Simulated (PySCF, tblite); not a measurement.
**C₅H₁₅BO₂: geometry, infrared bands and NMR shifts**

What infrared bands and NMR shifts should C₅H₁₅BO₂ (`CCC[B@H-](O)[O+](C)C`) show?

The runs use tblite 0.8.0 and PySCF 2.14.0, with density-fitted response routines of our own; the level of theory stands in each step. All values are computed, except where a source is named. Atoms count from 0, in the outputs and in this text.

## 1. The molecule as given

23 atoms, charge 0, multiplicity 1; geometry from: force field or distance geometry start.

Bonds of the start (Å): C0–C1 1.55, C1–C2 1.51, C2–B3 1.60, B3–O4 1.47, B3–O5 1.44, O5–C6 1.38, O5–C7 1.37, C0–H8 1.11, C0–H9 1.09, C0–H10 1.11, C1–H11 1.09, C1–H12 1.10, C2–H13 1.11, C2–H14 1.12, B3–H15 1.19, O4–H16 1.01, C6–H17 1.11, C6–H18 1.12, C6–H19 1.11, C7–H20 1.13, C7–H21 1.10, C7–H22 1.12.

## 2. Relaxing the molecule with GFN2-xTB

The job: settings as JSON, then the geometry in Å.

```
{"job": {"kind": "relax", "xc": "GFN2-xTB", "basis": "xTB"}, "charge": 0, "multiplicity": 1}
C      3.278000    -0.207300     0.394000
C      2.061500    -0.051000    -0.551700
C      0.841600    -0.412400     0.265600
B     -0.507100    -0.291900    -0.592200
O     -0.221500     0.501900    -1.797500
O     -1.585800     0.380800     0.087200
C     -2.752500     0.482400    -0.647800
C     -1.877300    -0.005200     1.368000
H      3.243500    -1.200900     0.881100
H      4.181700    -0.146600    -0.220700
H      3.268200     0.621700     1.131500
H      2.032000     0.970200    -0.930000
H      2.255900    -0.771200    -1.353700
H      0.907700    -1.474200     0.597300
H      0.843900     0.298700     1.128100
H     -0.757900    -1.386900    -0.982200
H     -0.056800     1.456700    -1.510500
H     -3.303300    -0.475400    -0.703500
H     -3.406200     1.241600    -0.154200
H     -2.487200     0.798000    -1.682200
H     -2.404300    -0.998200     1.412600
H     -1.011800    -0.063300     2.042800
H     -2.547200     0.759300     1.828200
```

Command:

```console
OMP_NUM_THREADS=1 python probes_run.py task.json out
```

The driver reads the jobs from task.json and runs them one after another.

Standard output:

```text
step      E/eV     max force
  0    -753.53499    3.758
  1    -753.99722    2.129
  2    -754.20979    1.000
  3    -754.34175    0.730
  4    -754.42872    0.580
  5    -754.47372    0.453
  6    -754.51354    0.450
  7    -754.55674    0.454
  8    -754.59650    0.438
  9    -754.63091    0.444
 10    -754.65860    0.346
 11    -754.68220    0.378
 12    -754.70183    0.349
 13    -754.71937    0.279
 14    -754.73807    0.305
 15    -754.75645    0.246
 16    -754.77161    0.243
 17    -754.78304    0.205
 18    -754.79148    0.185
 19    -754.79833    0.188
 20    -754.80444    0.199
 21    -754.81038    0.186
 22    -754.81691    0.168
 23    -754.82423    0.165
 24    -754.83206    0.189
 25    -754.83962    0.217
 26    -754.84572    0.194
 27    -754.84988    0.153
 28    -754.85280    0.112
 29    -754.85511    0.107
 30    -754.85714    0.108
 31    -754.85893    0.105
 32    -754.86038    0.080
 33    -754.86147    0.075
 34    -754.86252    0.076
 35    -754.86346    0.059
 36    -754.86444    0.069
 37    -754.86549    0.074
 38    -754.86672    0.085
 39    -754.86806    0.090
 40    -754.86931    0.081
 41    -754.87033    0.062
 42    -754.87116    0.056
 43    -754.87190    0.066
 44    -754.87256    0.074
 45    -754.87309    0.062
 46    -754.87354    0.051
 47    -754.87396    0.051
 48    -754.87443    0.057
 49    -754.87493    0.055
 50    -754.87547    0.051
 51    -754.87606    0.054
 52    -754.87671    0.067
 53    -754.87734    0.075
 54    -754.87790    0.059
 55    -754.87839    0.043
 56    -754.87883    0.043
 57    -754.87921    0.047
 58    -754.87952    0.042
 59    -754.87978    0.042
 60    -754.88004    0.038
 61    -754.88031    0.035
 62    -754.88060    0.043
 63    -754.88088    0.039
 64    -754.88114    0.029
 65    -754.88134    0.031
 66    -754.88152    0.029
 67    -754.88176    0.032
 68    -754.88206    0.035
 69    -754.88248    0.039
 70    -754.88304    0.047
 71    -754.88377    0.058
 72    -754.88478    0.075
 73    -754.88637    0.088
 74    -754.88852    0.104
 75    -754.87239    0.442
 76    -754.88665    0.233
 77    -754.88544    0.256
 78    -754.89322    0.096
 79    -754.89418    0.063
 80    -754.89552    0.119
 81    -754.89636    0.081
 82    -754.89727    0.093
 83    -754.89786    0.087
 84    -754.89873    0.075
 85    -754.90014    0.159
 86    -754.90124    0.084
 87    -754.90217    0.048
 88    -754.90326    0.111
 89    -754.90428    0.082
 90    -754.90637    0.074
 91    -754.90746    0.061
 92    -754.90864    0.094
 93    -754.90929    0.092
 94    -754.91016    0.065
 95    -754.91084    0.054
 96    -754.91157    0.047
 97    -754.91215    0.045
 98    -754.91260    0.043
 99    -754.91295    0.038
100    -754.91327    0.038
101    -754.91363    0.035
102    -754.91398    0.047
103    -754.91432    0.048
104    -754.91472    0.048
105    -754.91532    0.047
106    -754.91605    0.053
107    -754.91739    0.070
108    -754.91859    0.084
109    -754.91986    0.083
110    -754.92122    0.085
111    -754.92193    0.111
112    -754.92337    0.095
113    -754.92421    0.061
114    -754.92524    0.052
115    -754.92581    0.056
116    -754.92666    0.067
117    -754.92755    0.062
118    -754.92885    0.065
119    -754.93024    0.082
120    -754.93163    0.103
121    -754.93331    0.120
122    -754.93523    0.113
123    -754.93843    0.104
124    -754.94246    0.097
125    -754.94482    0.100
126    -754.94670    0.095
127    -754.94819    0.117
128    -754.94940    0.084
129    -754.95052    0.123
130    -754.95219    0.080
131    -754.95395    0.070
132    -754.95543    0.086
133    -754.95673    0.086
134    -754.95803    0.082
135    -754.95969    0.094
136    -754.96146    0.094
137    -754.96288    0.092
138    -754.96433    0.087
139    -754.96432    0.285
140    -754.96715    0.098
141    -754.96870    0.097
142    -754.97200    0.100
143    -754.97361    0.142
144    -754.97570    0.140
145    -754.97901    0.114
146    -754.98234    0.096
147    -754.98474    0.201
148    -754.98739    0.161
149    -754.99027    0.186
150    -754.99534    0.132
151    -754.99775    0.132
152    -755.00010    0.187
153    -755.00194    0.122
154    -755.00456    0.128
155    -755.00763    0.104
156    -755.00985    0.144
157    -755.01188    0.098
158    -755.01415    0.093
159    -755.01645    0.086
160    -755.01782    0.073
161    -755.01862    0.061
162    -755.01924    0.060
163    -755.02007    0.073
164    -755.02078    0.066
165    -755.02136    0.056
166    -755.02186    0.057
167    -755.02234    0.052
168    -755.02284    0.051
169    -755.02333    0.039
170    -755.02364    0.041
171    -755.02389    0.029
172    -755.02410    0.031
173    -755.02436    0.024
174    -755.02454    0.027
175    -755.02478    0.040
176    -755.02502    0.041
177    -755.02539    0.048
178    -755.02592    0.060
179    -755.02671    0.071
180    -755.02766    0.091
181    -755.02869    0.077
182    -755.02965    0.067
183    -755.03046    0.055
184    -755.03121    0.062
185    -755.03184    0.063
186    -755.03234    0.065
187    -755.03279    0.047
188    -755.03317    0.052
189    -755.03351    0.061
190    -755.03382    0.051
191    -755.03418    0.055
192    -755.03454    0.045
193    -755.03493    0.047
194    -755.03534    0.036
195    -755.03570    0.034
196    -755.03598    0.036
197    -755.03616    0.032
198    -755.03630    0.022
199    -755.03645    0.023
200    -755.03660    0.020
201    -755.03669    0.022
202    -755.03678    0.028
203    -755.03691    0.030
204    -755.03715    0.045
205    -755.03749    0.048
206    -755.03786    0.048
207    -755.03813    0.061
208    -755.03855    0.049
209    -755.03902    0.060
210    -755.03965    0.063
211    -755.03996    0.048
212    -755.04017    0.028
213    -755.04033    0.025
214    -755.04047    0.020
215    -755.04059    0.026
216    -755.04067    0.020
217    -755.04073    0.026
218    -755.04079    0.026
219    -755.04090    0.021
220    -755.04097    0.020
221    -755.04103    0.020
222    -755.04106    0.017
223    -755.04110    0.012
224    -755.04114    0.012
225    -755.04118    0.012
226    -755.04122    0.012
227    -755.04125    0.015
228    -755.04129    0.015
229    -755.04134    0.017
230    -755.04140    0.015
231    -755.04149    0.016
232    -755.04159    0.017
233    -755.04167    0.016
234    -755.04173    0.014
235    -755.04178    0.012
236    -755.04183    0.011
237    -755.04187    0.010
238    -755.04190    0.012
239    -755.04193    0.013
240    -755.04196    0.013
241    -755.04200    0.012
242    -755.04204    0.011
243    -755.04207    0.009
```

Step by step: (not every step is listed)

| step | energy from step 0 (eV) | largest force (eV/Å) |
| --- | --- | --- |
| 0 | 0.0000 | 3.7579 |
| 1 | -0.4622 | 2.1294 |
| 2 | -0.6748 | 1.0001 |
| 3 | -0.8068 | 0.7302 |
| 4 | -0.8937 | 0.5798 |
| 5 | -0.9387 | 0.4529 |
| 6 | -0.9786 | 0.4497 |
| 7 | -1.0217 | 0.4537 |
| 8 | -1.0615 | 0.4377 |
| 31 | -1.3239 | 0.1048 |
| 54 | -1.3429 | 0.0594 |
| 77 | -1.3505 | 0.2564 |
| 100 | -1.3783 | 0.0377 |
| 123 | -1.4034 | 0.1042 |
| 146 | -1.4474 | 0.0959 |
| 169 | -1.4883 | 0.0387 |
| 192 | -1.4995 | 0.0448 |
| 215 | -1.5056 | 0.0260 |
| 238 | -1.5069 | 0.0115 |
| 239 | -1.5069 | 0.0128 |
| 240 | -1.5070 | 0.0129 |
| 241 | -1.5070 | 0.0121 |
| 242 | -1.5071 | 0.0114 |
| 243 | -1.5071 | 0.0090 |

Distances of close pairs at the start and the end, largest changes first:

| bond | before (Å) | after (Å) | change (Å) |
| --- | --- | --- | --- |
| B3–O5 | 1.441 | 3.717 | +2.276 |
| B3–O4 | 1.471 | 1.326 | -0.145 |
| O4–H16 | 1.011 | 0.969 | -0.042 |
| O5–C7 | 1.369 | 1.408 | +0.039 |
| C7–H20 | 1.125 | 1.096 | -0.029 |
| O5–C6 | 1.383 | 1.409 | +0.026 |
| C6–H19 | 1.114 | 1.088 | -0.026 |
| C0–C1 | 1.549 | 1.525 | -0.024 |

The final coordinates are the input of the step that follows.

## 3. Vibrational analysis with GFN2-xTB

The job: settings as JSON, then the geometry in Å.

```
{"job": {"kind": "ir", "xc": "GFN2-xTB", "basis": "xTB"}, "charge": 0, "multiplicity": 1}
C      3.581142    -0.182796     0.724600
C      2.800993    -0.383529    -0.570391
C      1.288832    -0.440126    -0.340669
B      0.427429    -0.713496    -1.660335
O     -0.833183    -0.325926    -1.797796
O     -2.261264     0.906255     0.331175
C     -3.550163     1.098165    -0.204740
C     -2.260325     0.101025     1.486595
H      3.403158    -1.009329     1.410447
H      4.649584    -0.128270     0.525158
H      3.278323     0.739953     1.216506
H      3.028629     0.433138    -1.258838
H      3.124021    -1.311347    -1.046524
H      1.084714    -1.244865     0.375065
H      0.970214     0.485284     0.149626
H      0.880512    -1.304222    -2.571498
H     -1.233097     0.162418    -1.062711
H     -3.999705     0.143724    -0.501101
H     -4.207793     1.591532     0.519513
H     -3.434216     1.731628    -1.081325
H     -2.650978    -0.900195     1.270212
H     -1.226534     0.024795     1.816484
H     -2.865047     0.553168     2.280625
```

Standard output:

```text
mode    cm-1     km/mol
  1      14.0      0.85
  2      31.7      1.27
  3      39.9      0.73
  4      46.3      2.53
  5      68.5      0.69
  6      89.5      0.06
  7     134.6      4.52
  8     160.7      6.91
  9     202.3      0.01
 10     215.0      1.70
 11     236.3      0.20
 12     264.6     17.18
 13     368.9      0.80
 14     413.0      5.78
 15     424.8      3.98
 16     592.5     48.84
 17     775.8     95.15
 18     852.6     79.44
 19     896.4     10.88
 20     902.7     18.71
 21     951.9     56.94
 22     963.8      7.70
 23    1002.8     27.19
 24    1034.7     33.41
 25    1075.9     10.66
 26    1082.2      1.52
 27    1119.2      3.33
 28    1123.9     60.21
 29    1126.4      4.29
 30    1146.0    213.81
 31    1152.6      9.42
 32    1224.5     16.25
 33    1227.8      0.65
 34    1252.5     24.71
 35    1282.9     11.04
 36    1339.6    137.47
 37    1364.3    183.61
 38    1405.9      1.46
 39    1410.1      0.24
 40    1414.5      0.48
 41    1464.0      0.18
 42    1469.3     14.98
 43    1482.0      8.65
 44    1485.6      0.51
 45    1490.6      1.48
 46    1501.5      0.24
 47    1508.0      1.97
 48    1509.7      0.79
 49    2583.7    184.75
 50    2916.0     57.44
 51    2920.6     35.14
 52    2924.8     50.06
 53    2935.7     22.47
 54    2940.5     77.65
 55    2952.6     34.51
 56    2971.1     61.29
 57    2986.4     42.79
 58    3020.2     71.22
 59    3022.5     72.35
 60    3028.9     36.40
 61    3036.7     12.27
 62    3038.5     15.47
 63    3386.7    332.67
```

The strongest bands and the atoms that carry them (share of the mass-weighted mode):

| cm⁻¹ | km/mol | atoms |
| --- | --- | --- |
| 776 | 95.2 | H11 21 %, H12 20 % |
| 853 | 79.4 | H16 14 %, C2 14 %, H8 12 %, B3 12 % |
| 1146 | 213.8 | H16 50 %, H15 22 %, B3 15 % |
| 1340 | 137.5 | B3 34 %, H11 17 %, O4 14 %, C1 14 % |
| 1364 | 183.6 | B3 24 %, C2 13 %, H14 13 %, H12 12 % |
| 2584 | 184.8 | H15 92 % |
| 2940 | 77.7 | H18 41 %, H17 30 %, H22 16 % |
| 3387 | 332.7 | H16 94 % |

The optimised geometry no longer has the bonds of the starting formula, so what follows describes that rearranged structure.

## 4. Shielding tensors: PBE0/pcSseg-1

Same as in step 3 but for these lines:

```diff
@@ -1,2 +1,2 @@
-{"job": {"kind": "ir", "xc": "GFN2-xTB", "basis": "xTB"}, "charge": 0, "multiplicity": 1}
+{"job": {"kind": "nmr", "xc": "PBE0", "basis": "pcSseg-1"}, "charge": 0, "multiplicity": 1}
 C      3.581142    -0.182796     0.724600
```

Method: GIAO PBE0/pcSseg-1 NMR shielding, non-relativistic, gas phase.

Standard output:

```text
coarse grid: 17992 points
cycle   1  E = -374.2075932021  dE =  5.293e-01  |g| = 8.077e-01  |ddm| = 3.822e+00
cycle   2  E = -374.0960369484  dE =  1.116e-01  |g| = 1.134e+00  |ddm| = 1.411e+00
cycle   3  E = -374.3340624836  dE = -2.380e-01  |g| = 1.211e-01  |ddm| = 8.822e-01
cycle   4  E = -374.3369140588  dE = -2.852e-03  |g| = 4.048e-02  |ddm| = 1.117e-01
cycle   5  E = -374.3372772252  dE = -3.632e-04  |g| = 1.088e-02  |ddm| = 3.685e-02
cycle   6  E = -374.3372987399  dE = -2.151e-05  |g| = 4.170e-03  |ddm| = 9.933e-03
cycle   7  E = -374.3373016150  dE = -2.875e-06  |g| = 8.236e-04  |ddm| = 2.685e-03
final grid: 170248 points
cycle   8  E = -374.4052300131  dE = -5.319e-05  |g| = 1.460e-02  |ddm| = 3.000e-02
cycle   9  E = -374.4051934917  dE =  3.652e-05  |g| = 2.044e-02  |ddm| = 2.063e-02
cycle  10  E = -374.4052719899  dE = -7.850e-05  |g| = 1.669e-03  |ddm| = 1.230e-02
cycle  11  E = -374.4052725845  dE = -5.945e-07  |g| = 1.901e-04  |ddm| = 1.403e-03
cycle  12  E = -374.4052725918  dE = -7.310e-09  |g| = 7.304e-05  |ddm| = 2.190e-04
cycle  13  E = -374.4052725930  dE = -1.189e-09  |g| = 2.522e-05  |ddm| = 7.230e-05
cycle  14  E = -374.4052725931  dE = -1.253e-10  |g| = 7.573e-06  |ddm| = 2.113e-05
converged SCF energy = -374.4052725931

GIAO shielding tensors (ppm)
atom      isotropic    diamagn.    paramagn.     s11        s22        s33       span
  0 C      166.358     245.642     -79.284    153.107    159.251    186.716     33.609
  1 C      163.711     246.565     -82.855    155.254    166.472    169.406     14.152
  2 C      157.283     259.409    -102.126    142.843    152.058    176.948     34.105
  3 B       51.655     195.149    -143.495      9.613     48.519     96.832     87.220
  4 O      131.160     393.770    -262.611    -29.886    108.652    314.713    344.599
  5 O      332.270     402.824     -70.555    315.822    319.535    361.452     45.630
  6 C      124.693     242.174    -117.482     94.358     95.725    183.995     89.637
  7 C      125.162     247.627    -122.465     96.100     96.469    182.917     86.817
  8 H       30.857      29.680       1.177     27.392     28.926     36.253      8.861
  9 H       30.402      26.416       3.986     25.763     27.639     37.804     12.042
 10 H       30.853      30.362       0.491     26.919     29.427     36.213      9.294
 11 H       30.396      31.328      -0.931     25.660     29.594     35.936     10.276
 12 H       30.080      30.738      -0.658     25.278     28.955     36.006     10.728
 13 H       31.244      37.298      -6.054     27.050     31.575     35.108      8.058
 14 H       31.212      39.169      -7.958     26.567     31.010     36.057      9.490
 15 H       26.523      31.720      -5.196     24.825     25.285     29.461      4.636
 16 H       23.207      36.170     -12.963     14.598     18.868     36.155     21.557
 17 H       28.389      28.245       0.144     24.501     26.602     34.065      9.564
 18 H       28.351      26.627       1.724     24.672     25.896     34.484      9.811
 19 H       27.729      28.808      -1.079     23.771     25.502     33.915     10.145
 20 H       28.532      32.030      -3.498     25.115     26.781     33.701      8.587
 21 H       27.790      33.983      -6.193     23.104     27.342     32.924      9.820
 22 H       28.393      29.923      -1.530     25.066     25.945     34.167      9.101
```

It took 74 s on 1 thread of Arm Neoverse N1, shared host; peak memory 0.95 GiB.

Shifts follow as δ = σ(reference) − σ, with reference shieldings (ppm) from runs at the same level and on the same kind of geometry: 1H TMS 31.72, 13C TMS 186.9, 17O H2O 336.1, 11B BF3·OEt2 100.1. The references are single molecules in the gas phase, so shifts against H2O, NH3, PH3, H3PO4 or CFCl3 are not on the usual liquid scales and can be off by tens of ppm. Each atom is listed at this fixed geometry, with no averaging over motion; a spectrum would average atoms that exchange fast.

| atoms | σ (ppm) | δ (ppm) |
| --- | --- | --- |
| C6 | 124.7 | 62.2 |
| C7 | 125.2 | 61.8 |
| C2 | 157.3 | 29.6 |
| C1 | 163.7 | 23.2 |
| C0 | 166.4 | 20.6 |
| H16 | 23.21 | 8.51 |
| H15 | 26.52 | 5.19 |
| H19 | 27.73 | 3.99 |
| H21 | 27.79 | 3.93 |
| H18 | 28.35 | 3.37 |
| H17 | 28.39 | 3.33 |
| H22 | 28.39 | 3.32 |
| H20 | 28.53 | 3.18 |
| H12 | 30.08 | 1.64 |
| H11 | 30.40 | 1.32 |
| H9 | 30.40 | 1.31 |
| H10 | 30.85 | 0.86 |
| H8 | 30.86 | 0.86 |
| H14 | 31.21 | 0.51 |
| H13 | 31.24 | 0.47 |
| B3 | 51.7 | 48.4 |
| O4 | 131.2 | 204.9 |
| O5 | 332.3 | 3.8 |

The run also stored atomic charges by several schemes (e):

| atoms | Mulliken | IAO | Hirshfeld | ESP fit |
| --- | --- | --- | --- | --- |
| C0 | -0.26 | -0.41 | -0.12 | -0.27 |
| C1 | -0.27 | -0.23 | -0.06 | 0.22 |
| C2 | -0.50 | -0.43 | -0.15 | -0.21 |
| B3 | 0.38 | 0.27 | 0.18 | 0.42 |
| O4 | -0.41 | -0.51 | -0.25 | -0.60 |
| O5 | -0.56 | -0.37 | -0.11 | -0.25 |
| C6 | -0.05 | -0.21 | -0.03 | -0.27 |
| C7 | -0.05 | -0.20 | -0.03 | -0.14 |

Mayer bond orders: C0–C1 1.06, C1–C2 1.03, C2–B3 0.94, B3–O4 1.38, B3–O5 -0.01, O5–C6 0.90, O5–C7 0.91.

## 5. Summary of results

```
                                   quantity                                                                                            value
  strongest single infrared mode (GFN2-xTB)                                                                            3387 cm⁻¹, 333 km/mol
               zero-point energy (GFN2-xTB)                                                                                   124.4 kcal/mol
     13C shifts against TMS (PBE0/pcSseg-1)                                                                 62.2, 61.8, 29.6, 23.2, 20.6 ppm
      1H shifts against TMS (PBE0/pcSseg-1)  8.51, 5.19, 3.99, 3.93, 3.37, 3.33, 3.32, 3.18, 1.64, 1.32, 1.31, 0.86, 0.86, 0.51 ppm and more
11B shifts against BF3·OEt2 (PBE0/pcSseg-1)                                                                                         48.4 ppm
     17O shifts against H2O (PBE0/pcSseg-1)                                                                                   204.9, 3.8 ppm
```

In words: Over 243 steps the energy fell by 1.507 eV; of the close pairs, B3–O5 changed most, 1.441 to 3.717 Å. No mode is imaginary among the 63: a minimum at this level. The strongest single mode, at 3387 cm⁻¹, moves mainly H16. GFN2-xTB is a fitted tight-binding method: band positions and strengths are rough. Its intensities can rank the bands wrongly. The structure rearranged or came apart on optimisation; the results belong to the end geometry, not to the formula as drawn. Shifts at one fixed geometry are not the observed spectrum, which averages over the motion. At PBE0/pcSseg-1: Shielding is most anisotropic at O4 (span 345 ppm, paramagnetic term -263 ppm).
